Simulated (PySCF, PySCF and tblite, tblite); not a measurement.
# C4H6BrN: conformers and averaged spectra, part 2 of 2

PySCF and tblite. Atoms count from 0. Earlier steps stand in the parts before.

### 7 Shieldings, conformer 4: PBE0/pcSseg-1

The job: settings as JSON, then the geometry in Å.

```
{"job": {"xc": "PBE0", "basis": "pcSseg-1", "kind": "nmr", "pop": false}, "charge": 0, "multiplicity": 1}
N      3.131341    -0.014991    -1.086337
C      2.200971    -0.011154    -0.423816
C      1.015497    -0.006477     0.397420
C     -0.246211     0.003194    -0.475945
C     -1.489325     0.006029     0.395282
Br    -3.106297     0.021817    -0.705462
H      1.043759     0.879741     1.038784
H      1.033315    -0.896369     1.034098
H     -0.240929     0.888288    -1.116900
H     -0.249564    -0.876942    -1.123679
H     -1.551213    -0.888059     1.015581
H     -1.540146     0.894237     1.024948
```

Log:

```text
coarse grid: 48008 points
cycle   1  E = -2784.0255759047  dE = -5.929e-01  |g| = 7.839e-01  |ddm| = 3.194e+00
cycle   2  E = -2783.9035299394  dE =  1.220e-01  |g| = 9.241e-01  |ddm| = 1.143e+00
cycle   3  E = -2784.0366246836  dE = -1.331e-01  |g| = 4.521e-01  |ddm| = 9.799e-01
cycle   4  E = -2784.0787082449  dE = -4.208e-02  |g| = 5.152e-02  |ddm| = 2.815e-01
cycle   5  E = -2784.0790510282  dE = -3.428e-04  |g| = 1.416e-02  |ddm| = 4.708e-02
cycle   6  E = -2784.0790979487  dE = -4.692e-05  |g| = 3.006e-03  |ddm| = 1.332e-02
cycle   7  E = -2784.0790995228  dE = -1.574e-06  |g| = 7.836e-04  |ddm| = 2.635e-03
final grid: 101136 points
cycle   8  E = -2784.0791607834  dE =  1.274e-07  |g| = 1.221e-03  |ddm| = 2.554e-03
cycle   9  E = -2784.0791599284  dE =  8.550e-07  |g| = 2.354e-03  |ddm| = 2.660e-03
cycle  10  E = -2784.0791610458  dE = -1.117e-06  |g| = 3.794e-04  |ddm| = 1.739e-03
cycle  11  E = -2784.0791610716  dE = -2.580e-08  |g| = 3.695e-05  |ddm| = 2.919e-04
cycle  12  E = -2784.0791610719  dE = -3.174e-10  |g| = 7.801e-06  |ddm| = 3.423e-05
converged SCF energy = -2784.0791610719

GIAO shielding tensors (ppm)
atom      isotropic    diamagn.    paramagn.     s11        s22        s33       span
  0 N      -32.892     339.486    -372.378   -201.266   -197.828    300.417    501.683
  1 C       64.757     258.621    -193.864    -53.091    -46.873    294.234    347.325
  2 C      169.470     248.233     -78.762    155.139    168.437    184.836     29.697
  3 C      150.662     247.899     -97.236    126.246    147.755    177.986     51.740
  4 C      142.935     244.262    -101.327    110.763    144.134    173.907     63.145
  5 Br    2268.050    3120.748    -852.699   1753.934   2021.415   3028.800   1274.865
  6 H       29.650      28.642       1.008     24.498     29.615     34.837     10.339
  7 H       29.651      28.645       1.006     24.496     29.621     34.836     10.340
  8 H       29.515      30.569      -1.054     24.203     31.420     32.922      8.719
  9 H       29.514      30.572      -1.057     24.208     31.406     32.929      8.721
 10 H       28.408      28.476      -0.068     21.337     28.943     34.944     13.607
 11 H       28.411      28.478      -0.067     21.337     28.951     34.945     13.607
```

It took 16 s on 1 thread of Arm Neoverse V1, shared host; peak memory 0.7 GiB.

This run: HOMO -8.24 eV, LUMO -0.39 eV; dipole 3.47 D.

### 8 Shieldings, conformer 5: PBE0/pcSseg-1

The job: settings as JSON, then the geometry in Å.

```
{"job": {"xc": "PBE0", "basis": "pcSseg-1", "kind": "nmr", "pop": false}, "charge": 0, "multiplicity": 1}
N      1.973238     1.885990     1.022157
C      1.528907     0.874257     0.733276
C      1.018046    -0.418780     0.342243
C     -0.073080    -0.322518    -0.734412
C     -1.459999    -0.074435    -0.168476
Br    -1.636087     1.688273     0.677056
H      0.636855    -0.930582     1.231093
H      1.866501    -0.991919    -0.043923
H      0.184411     0.464504    -1.447335
H     -0.112826    -1.270267    -1.279367
H     -2.209884    -0.100636    -0.958110
H     -1.714883    -0.804571     0.599771
```

Log:

```text
coarse grid: 48008 points
cycle   1  E = -2784.0194252103  dE = -5.904e-01  |g| = 7.892e-01  |ddm| = 3.160e+00
cycle   2  E = -2783.8905348967  dE =  1.289e-01  |g| = 9.444e-01  |ddm| = 1.143e+00
cycle   3  E = -2784.0325964137  dE = -1.421e-01  |g| = 4.569e-01  |ddm| = 9.718e-01
cycle   4  E = -2784.0755826762  dE = -4.299e-02  |g| = 4.950e-02  |ddm| = 2.772e-01
cycle   5  E = -2784.0759050257  dE = -3.223e-04  |g| = 1.397e-02  |ddm| = 4.405e-02
cycle   6  E = -2784.0759512726  dE = -4.625e-05  |g| = 3.220e-03  |ddm| = 1.367e-02
cycle   7  E = -2784.0759532634  dE = -1.991e-06  |g| = 7.210e-04  |ddm| = 2.782e-03
final grid: 101136 points
cycle   8  E = -2784.0759202811  dE =  1.104e-07  |g| = 1.125e-03  |ddm| = 2.124e-03
cycle   9  E = -2784.0759194954  dE =  7.857e-07  |g| = 2.234e-03  |ddm| = 2.307e-03
cycle  10  E = -2784.0759205183  dE = -1.023e-06  |g| = 3.336e-04  |ddm| = 1.534e-03
cycle  11  E = -2784.0759205390  dE = -2.068e-08  |g| = 3.445e-05  |ddm| = 2.631e-04
cycle  12  E = -2784.0759205392  dE = -2.824e-10  |g| = 8.046e-06  |ddm| = 3.387e-05
converged SCF energy = -2784.0759205392

GIAO shielding tensors (ppm)
atom      isotropic    diamagn.    paramagn.     s11        s22        s33       span
  0 N      -39.056     339.320    -378.376   -204.469   -197.917    285.219    489.687
  1 C       63.246     259.123    -195.877    -55.971    -46.918    292.627    348.598
  2 C      168.629     247.679     -79.050    159.133    167.138    179.617     20.484
  3 C      153.838     246.670     -92.831    148.560    152.088    160.868     12.308
  4 C      138.557     244.995    -106.437    109.699    147.248    158.725     49.026
  5 Br    2296.949    3123.003    -826.054   1808.644   2111.903   2970.299   1161.655
  6 H       29.728      28.640       1.089     26.540     27.659     34.985      8.445
  7 H       29.132      27.481       1.652     23.669     27.509     36.219     12.551
  8 H       29.593      29.894      -0.301     26.252     28.223     34.302      8.050
  9 H       29.743      29.834      -0.092     23.919     28.144     37.165     13.245
 10 H       27.827      28.269      -0.442     20.464     27.268     35.749     15.286
 11 H       28.306      28.925      -0.619     22.010     27.147     35.759     13.749
```

Run time: 16 s. Hardware: 1 thread of Arm Neoverse V1, shared host; peak memory 0.7 GiB.

This run: HOMO -7.91 eV, LUMO -0.21 eV; dipole 5.47 D.

### 9 The ensemble: properties at PBE0/pcSseg-1

The job: settings as JSON, then the geometry in Å.

```
{"job": {"study": "conf", "smiles": "N#CCCCBr", "search": {"seed": 2454, "n_embed": 90, "ff_keep": 18, "window": 3.0, "nmax": 10, "temps": [220, 260, 298.15, 340, 380], "t_ref": 298.15, "order": 0.0005}, "level": {"nmr": {"xc": "PBE0", "basis": "pcSseg-1"}}, "kind": "conf"}, "charge": 0, "multiplicity": 1}
N      2.329339     0.678512    -1.405971
C      1.736230     0.381800    -0.475260
C      0.955889    -0.007876     0.672239
C     -0.330363    -0.722672     0.239438
C     -1.248711     0.182888    -0.562109
Br    -1.942400     1.647169     0.537399
H      0.713039     0.888705     1.251452
H      1.563043    -0.667905     1.297254
H     -0.077573    -1.584618    -0.384894
H     -0.851410    -1.086333     1.128036
H     -0.724880     0.647528    -1.397281
H     -2.121006    -0.357882    -0.926331
```

Log:

```text
conformer  sym    E(xTB)   E(DFT)   G(298.15 K)  weight  dipole/D
    1     C1      0.000    0.000    0.000   0.6571    3.608
    2     C1      0.580    1.551    1.355   0.0668    3.558
    3     C1      0.595    0.722    0.545   0.2617    3.636
    4     Cs      1.271    2.299    2.342   0.0126    3.467
    5     C1      2.964    3.676    3.500   0.0018    5.475

mean shielding (ppm) by class
class atoms           220 K      260 K   298.15 K      340 K      380 K
  0 N  0             -33.36    -33.329    -33.318     -33.32    -33.333
  1 C  1               63.6     63.607     63.618     63.632     63.645
  2 C  2            171.518     171.41    171.314    171.219    171.138
  3 C  3             152.31    152.272    152.241    152.213    152.192
  4 C  4            141.461    141.423    141.406      141.4    141.403
  5 Br 5           2351.187   2349.075   2347.068   2344.955   2343.066
  6 H  6,7           29.093      29.11     29.125      29.14     29.154
  7 H  8,9           29.719     29.712     29.707     29.702     29.697
  8 H  10,11          27.88     27.898     27.913     27.928      27.94
```

The search (ETKDG and KDG, MMFF94s, GFN2-xTB) embedded 90 structures, kept 5 distinct ones after the force field and 5 after xTB; 5 were carried on (window 3.0 kcal/mol at the search's own energies). Energies: PBE0/pcSseg-1 with D3(BJ).

Conformer by conformer (298 K):

```
no.  group  mirror pair  ΔE xTB  ΔE DFT    ΔG  weight (%)  μ (D)  C1–C2–C3–C4 (°)  C2–C3–C4–Br5 (°)      A, B, C (GHz)
  1     C1          yes    0.00    0.00  0.00        65.7   3.61              -63               -66   5.05, 1.05, 0.99
  2     C1          yes    0.58    1.55  1.35         6.7   3.56              -62              -179   7.31, 0.80, 0.75
  3     C1          yes    0.59    0.72  0.55        26.2   3.64             -178               -64   7.64, 0.82, 0.77
  4     Cs           no    1.27    2.30  2.34         1.3   3.47              180               180  12.15, 0.65, 0.63
  5     C1          yes    2.96    3.68  3.50         0.2   5.47              -85                66   3.44, 1.59, 1.14
```

Energies in kcal/mol. ΔG holds xTB vibrations and rotation, symmetry numbers and mirror pairs.

Weights (%) by temperature:

```
no.  220 K  260 K  298 K  340 K  380 K
  1   76.1   70.4   65.7   61.3   57.7
  3   20.4   23.8   26.2   28.0   29.1
  2    3.1    4.9    6.7    8.5   10.2
  4    0.4    0.8    1.3    1.9    2.5
  5    0.0    0.1    0.2    0.3    0.6
```

How the weights hang on the way they are made:

```
                                  scheme    1   3   2   4   5  mean μ (D)
                         DFT free energy   66  26   7   1   0        3.61
            DFT energy, symmetry counted   72  21   5   1   0        3.61
                        DFT energy alone   72  21   5   1   0        3.61
            xTB energy, symmetry counted   55  20  21   3   0        3.61
                         xTB free energy   47  23  25   5   0        3.60
                   lowest conformer only  100   0   0   0   0        3.61
                           equal weights   20  20  20  20  20        3.95
conformers found from three starts alone   91   0   9   0   0        3.60
```

Shifts against references run at the same level (¹⁵N NH3 267.7, ¹H TMS 31.72, ¹³C TMS 186.9, ⁷⁹Br HBr 2622 ppm of shielding), by class of atoms, at 298 K:

```
   atoms                            environment  no. 1  no. 3  no. 2  average
      C1                         nitrile carbon  123.3  123.5  122.7    123.3
      C4                   sp3 CH2 bonded to Br   45.1   47.1   43.5     45.5
      C3                                sp3 CH2   34.4   35.2   34.7     34.7
      C2                 sp3 CH2 α to a nitrile   15.0   16.5   17.6     15.6
H10, H11    hydrogen on an sp3 CH2 bonded to Br   3.91   3.62   3.61     3.80
  H6, H7  hydrogen on an sp3 CH2 α to a nitrile   2.68   2.47   2.30     2.59
  H8, H9                 hydrogen on an sp3 CH2   1.97   2.10   2.03     2.01
      N0                       nitrile nitrogen  301.4  299.7  303.0    301.0
     Br5                    bromine bonded to C    265    282    328      275
```

Effective distances for nuclear Overhauser effects, ⟨r⁻⁶⟩^(−1/6) over all pairs of two classes (Å): H8···H10 2.59; H6···H8 2.61; H6···H10 3.27.

### 10 What came out

This closing draws on all 2 parts.

| quantity | value |
| --- | --- |
| conformers | 5; the first in weight is no. 1 (C1), 66 % at 298 K |
| root-mean-square dipole | 3.61 D |
| averaged ¹³C shifts (PBE0/pcSseg-1) | 123.3, 45.5, 34.7, 15.6 ppm |
| averaged ¹H shifts (PBE0/pcSseg-1) | 3.80, 2.59, 2.01 ppm |

What this shows: Conformer 1 leads with 66 % at 298 K, and its share goes from 76 % at 220 K to 58 % at 380 K. Among conformers over 5 %, H6, H7 differ by 0.38 ppm, while the average moves by 0.06 ppm from 220 to 380 K. Spin-orbit coupling is left out, which matters at and beside the heavy atoms.
